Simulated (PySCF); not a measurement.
# 2,4-difluorotoluene (C₇H₆F₂): a tour of settings, part 2 of 2

PySCF 2.14.0. Atoms count from 0. The steps go on from the part before.

### 5 NMR shieldings: HCTH407/STO-3G

Job settings and geometry (Å):

```
{"job": {"kind": "nmr", "xc": "HCTH407", "basis": "STO-3G", "pop": true, "scf": {"damp": 0.9, "guess": "random", "max_cycle": 94}}, "charge": 0, "multiplicity": 1}
C     -2.225049     0.014402    -0.133052
C     -0.732291    -0.027875    -0.040588
C     -0.026547    -1.216331     0.088417
C      1.355386    -1.234907     0.168714
C      2.042668    -0.036989     0.118463
F      3.387460    -0.042823     0.193789
C      1.387119     1.174626    -0.006899
C      0.008467     1.149836    -0.083768
F     -0.645897     2.323384    -0.205565
H     -2.530328     0.460987    -1.078601
H     -2.634994     0.631655     0.665175
H     -2.645448    -0.984494    -0.061456
H     -0.570807    -2.147637     0.127266
H      1.897247    -2.161309     0.269254
H      1.928600     2.105465    -0.043063
```

Level: GIAO HCTH407/STO-3G NMR shielding, non-relativistic, gas phase.

What it wrote:

```text
damping 0.90 in the first 6 cycles
start from random orthonormal orbitals
final grid: 133896 points
cycle   1  E = -440.9295550877  dE = -7.498e+01  |g| = 5.114e+00  |ddm| = 2.156e+01
cycle   2  E = -452.8751929044  dE = -1.195e+01  |g| = 4.032e+00  |ddm| = 8.399e+00
cycle   3  E = -460.4187253042  dE = -7.544e+00  |g| = 2.824e+00  |ddm| = 4.508e+00
cycle   4  E = -462.5784859264  dE = -2.160e+00  |g| = 1.657e+00  |ddm| = 2.747e+00
cycle   5  E = -462.9533976384  dE = -3.749e-01  |g| = 1.411e+00  |ddm| = 7.066e-01
cycle   6  E = -447.7825677661  dE =  1.517e+01  |g| = 6.066e+00  |ddm| = 8.774e+00
cycle   7  E = -441.5298851152  dE =  6.253e+00  |g| = 4.468e+00  |ddm| = 1.263e+01
cycle   8  E = -430.1041825594  dE =  1.143e+01  |g| = 6.340e+00  |ddm| = 1.931e+01
cycle   9  E = -463.0895792550  dE = -3.299e+01  |g| = 1.563e+00  |ddm| = 1.555e+01
cycle  10  E = -463.2138085490  dE = -1.242e-01  |g| = 1.338e+00  |ddm| = 3.459e+00
cycle  11  E = -463.8278899532  dE = -6.141e-01  |g| = 4.808e-01  |ddm| = 2.088e+00
cycle  12  E = -463.8124176245  dE =  1.547e-02  |g| = 5.129e-01  |ddm| = 1.290e+00
cycle  13  E = -463.9208292169  dE = -1.084e-01  |g| = 1.003e-01  |ddm| = 9.251e-01
cycle  14  E = -463.9222613875  dE = -1.432e-03  |g| = 7.672e-02  |ddm| = 2.123e-01
cycle  15  E = -463.9242680520  dE = -2.007e-03  |g| = 1.144e-02  |ddm| = 1.209e-01
cycle  16  E = -463.9243212166  dE = -5.316e-05  |g| = 3.112e-03  |ddm| = 2.193e-02
cycle  17  E = -463.9243242015  dE = -2.985e-06  |g| = 1.098e-03  |ddm| = 5.384e-03
cycle  18  E = -463.9243245433  dE = -3.418e-07  |g| = 3.906e-04  |ddm| = 1.838e-03
cycle  19  E = -463.9243245675  dE = -2.425e-08  |g| = 2.768e-04  |ddm| = 8.618e-04
cycle  20  E = -463.9243245944  dE = -2.685e-08  |g| = 2.515e-05  |ddm| = 4.212e-04
cycle  21  E = -463.9243245945  dE = -1.504e-10  |g| = 1.265e-05  |ddm| = 4.653e-05
converged SCF energy = -463.9243245945

GIAO shielding tensors (ppm)
atom      isotropic    diamagn.    paramagn.     s11        s22        s33       span
  0 C      209.245     244.281     -35.036    199.891    202.931    224.914     25.023
  1 C      134.194     255.185    -120.990     79.489    109.813    213.282    133.793
  2 C      125.273     254.493    -129.220     55.496    113.445    206.879    151.383
  3 C      139.154     254.537    -115.383     77.129    122.798    217.535    140.407
  4 C      108.443     259.049    -150.605     82.473     82.607    160.251     77.778
  5 F      284.107     450.789    -166.682    171.976    208.517    471.829    299.854
  6 C      142.232     255.447    -113.215     84.836    124.336    217.524    132.689
  7 C      107.767     259.283    -151.516     80.193     84.699    158.410     78.216
  8 F      279.336     453.999    -174.663    161.149    204.537    472.323    311.174
  9 H       30.930      29.908       1.022     25.655     28.873     38.262     12.607
 10 H       30.905      29.928       0.978     25.516     29.014     38.186     12.671
 11 H       31.040      30.373       0.666     24.926     29.847     38.346     13.420
 12 H       26.361      32.590      -6.229     21.956     27.577     29.549      7.592
 13 H       26.707      30.796      -4.090     22.484     28.099     29.537      7.052
 14 H       26.683      30.837      -4.154     22.104     28.389     29.555      7.450
```

Wall time 13 s (1 thread of Intel Xeon Platinum 8488C, shared host).

A normal end doesn't make this result sound: the basis STO-3G is minimal.

### 6 Shielding tensors: PBE0/pcSseg-1

Same as in step 5 but for these lines:

```diff
@@ -1,2 +1,2 @@
-{"job": {"kind": "nmr", "xc": "HCTH407", "basis": "STO-3G", "pop": true, "scf": {"damp": 0.9, "guess": "random", "max_cycle": 94}}, "charge": 0, "multiplicity": 1}
+{"job": {"kind": "nmr", "xc": "PBE0", "basis": "pcSseg-1", "pop": false}, "charge": 0, "multiplicity": 1}
 C     -2.225049     0.014402    -0.133052
```

Method: GIAO PBE0/pcSseg-1 NMR shielding, non-relativistic, gas phase.

What it wrote:

```text
coarse grid: 13496 points
cycle   1  E = -469.3422332229  dE =  1.578e+00  |g| = 6.276e-01  |ddm| = 3.818e+00
cycle   2  E = -469.2952293690  dE =  4.700e-02  |g| = 8.335e-01  |ddm| = 1.236e+00
cycle   3  E = -469.4136135606  dE = -1.184e-01  |g| = 1.006e-01  |ddm| = 7.419e-01
cycle   4  E = -469.4157329796  dE = -2.119e-03  |g| = 3.977e-02  |ddm| = 1.248e-01
cycle   5  E = -469.4161144808  dE = -3.815e-04  |g| = 1.256e-02  |ddm| = 4.278e-02
cycle   6  E = -469.4161518677  dE = -3.739e-05  |g| = 3.182e-03  |ddm| = 1.404e-02
cycle   7  E = -469.4161541032  dE = -2.235e-06  |g| = 1.179e-03  |ddm| = 4.481e-03
final grid: 133896 points
cycle   8  E = -469.4811727698  dE = -4.194e-05  |g| = 9.473e-03  |ddm| = 4.264e-02
cycle   9  E = -469.4811566759  dE =  1.609e-05  |g| = 1.368e-02  |ddm| = 2.160e-02
cycle  10  E = -469.4811926291  dE = -3.595e-05  |g| = 1.473e-03  |ddm| = 1.395e-02
cycle  11  E = -469.4811930417  dE = -4.127e-07  |g| = 2.326e-04  |ddm| = 1.468e-03
cycle  12  E = -469.4811930491  dE = -7.395e-09  |g| = 1.530e-04  |ddm| = 3.245e-04
cycle  13  E = -469.4811930550  dE = -5.895e-09  |g| = 2.747e-05  |ddm| = 1.642e-04
cycle  14  E = -469.4811930552  dE = -1.834e-10  |g| = 8.360e-06  |ddm| = 3.138e-05
converged SCF energy = -469.4811930552

GIAO shielding tensors (ppm)
atom      isotropic    diamagn.    paramagn.     s11        s22        s33       span
  0 C      168.941     243.464     -74.522    158.298    161.733    186.793     28.495
  1 C       60.250     264.330    -204.080    -15.906     27.075    169.580    185.486
  2 C       50.044     253.373    -203.328    -51.159     41.440    159.851    211.010
  3 C       70.527     256.414    -185.887    -12.954     56.714    167.820    180.774
  4 C       15.204     255.274    -240.071    -67.240     29.568     83.283    150.522
  5 F      287.394     478.409    -191.015    209.283    298.903    353.996    144.712
  6 C       77.491     258.759    -181.269     12.659     60.619    159.195    146.536
  7 C       15.424     249.913    -234.489    -67.370     32.049     81.594    148.964
  8 F      285.555     477.049    -191.494    207.117    277.941    371.608    164.490
  9 H       29.106      27.929       1.177     24.344     27.633     35.341     10.997
 10 H       29.083      27.974       1.109     24.225     27.797     35.226     11.001
 11 H       29.694      29.417       0.277     24.501     28.960     35.620     11.119
 12 H       24.263      32.730      -8.468     20.621     24.173     27.994      7.373
 13 H       24.670      29.946      -5.276     21.091     25.666     27.253      6.162
 14 H       24.659      29.824      -5.165     20.857     25.363     27.755      6.899
```

It took 25 s on 1 thread of Intel Xeon Platinum 8488C, shared host; peak memory 0.83 GiB.

Shifts follow as δ = σ(reference) − σ, with reference shieldings (ppm) from runs at the same level and on the same kind of geometry: 1H TMS 31.72, 13C TMS 186.9, 19F CFCl3 170.9. The references are single molecules in the gas phase, so shifts against H2O, NH3, PH3, H3PO4 or CFCl3 are not on the usual liquid scales and can be off by tens of ppm. Atoms listed in one row are averaged.

```csv
atoms,environment,σ (ppm),δ (ppm),δ scaled to CDCl3
C4,aromatic carbon bearing fluorine,15.2,171.7,165.7
C7,aromatic carbon bearing fluorine,15.4,171.5,165.5
C2,aromatic CH,50.0,136.9,131.7
C1,substituted aromatic carbon,60.2,126.7,121.7
C3,aromatic CH,70.5,116.4,111.7
C6,aromatic CH,77.5,109.4,104.9
C0,methyl carbon on an aromatic ring,168.9,18.0,15.6
H12,hydrogen on an aromatic CH,24.26,7.45,7.13
H14,hydrogen on an aromatic CH,24.66,7.06,6.76
H13,hydrogen on an aromatic CH,24.67,7.05,6.75
"H9, H10, H11",hydrogen on a methyl carbon on an aromatic ring,29.29,2.42,2.39
F8,aryl fluorine,285.6,-114.6,–
F5,aryl fluorine,287.4,-116.4,–
```

The scaled column applies a straight-line fit of computed shieldings to shifts measured in CDCl3, and one for carbons that bear F (root-mean-square error 0.16 ppm for H, 1.9 ppm for C).

Ring of atoms C1, C2, C3, C4, C6, C7: NICS(0) -11.9, NICS(1) -11.4, NICS(1)zz -26.8 ppm (means of both faces).

### 7 Summary of results

This closing draws on all 2 parts.

| quantity | value |
| --- | --- |
| lowest singlet (HCTH407/pcSseg-0) | 5.22 eV (237 nm), f = 0.015 |
| brightest single state of those computed | state 7, 7.71 eV, f = 0.579 |
| largest coupling of the table (PBE0/IGLO-II) | 1J(C,F) C4–F5, -329.0 Hz |
| 13C shifts against TMS (PBE0/pcSseg-1) | 171.7, 171.5, 136.9, 126.7, 116.4, 109.4, 18.0 ppm |
| 1H shifts against TMS (PBE0/pcSseg-1, means over atoms taken as alike) | 7.45, 7.06, 7.05, 2.42 ppm |
| 19F shifts against CFCl3 (PBE0/pcSseg-1) | -114.6, -116.4 ppm |
| property runs in this session | 5, of which 1 failed and 1 gave unsound results |

The lowest singlet, at 5.22 eV, is HOMO→LUMO 0.64, HOMO−1→LUMO+1 0.36 and is weak; of the 25 states computed, the strongest absorption comes from states 7 to 8 together at 7.71 eV. States above −ε(HOMO) lie where TDDFT describes them poorly and they hang on the basis; the brightest is among them. The basis of HCTH407/pcSseg-0 has no diffuse functions, so Rydberg states are missing and the high states are unreliable. Of the pairs tabulated at PBE0/IGLO-II, C4–F5 couples most strongly (-329.0 Hz; Fermi contact -326.8 Hz). Density functionals describe couplings to fluorine poorly, F–F couplings above all, so those rows are rough. At PBE0/pcSseg-1: The largest span, 211 ppm, is at C2, where the paramagnetic term is -203 ppm. NICS(1)zz of -27 ppm above the planar ring from C1 marks a diatropic (aromatic) ring current.
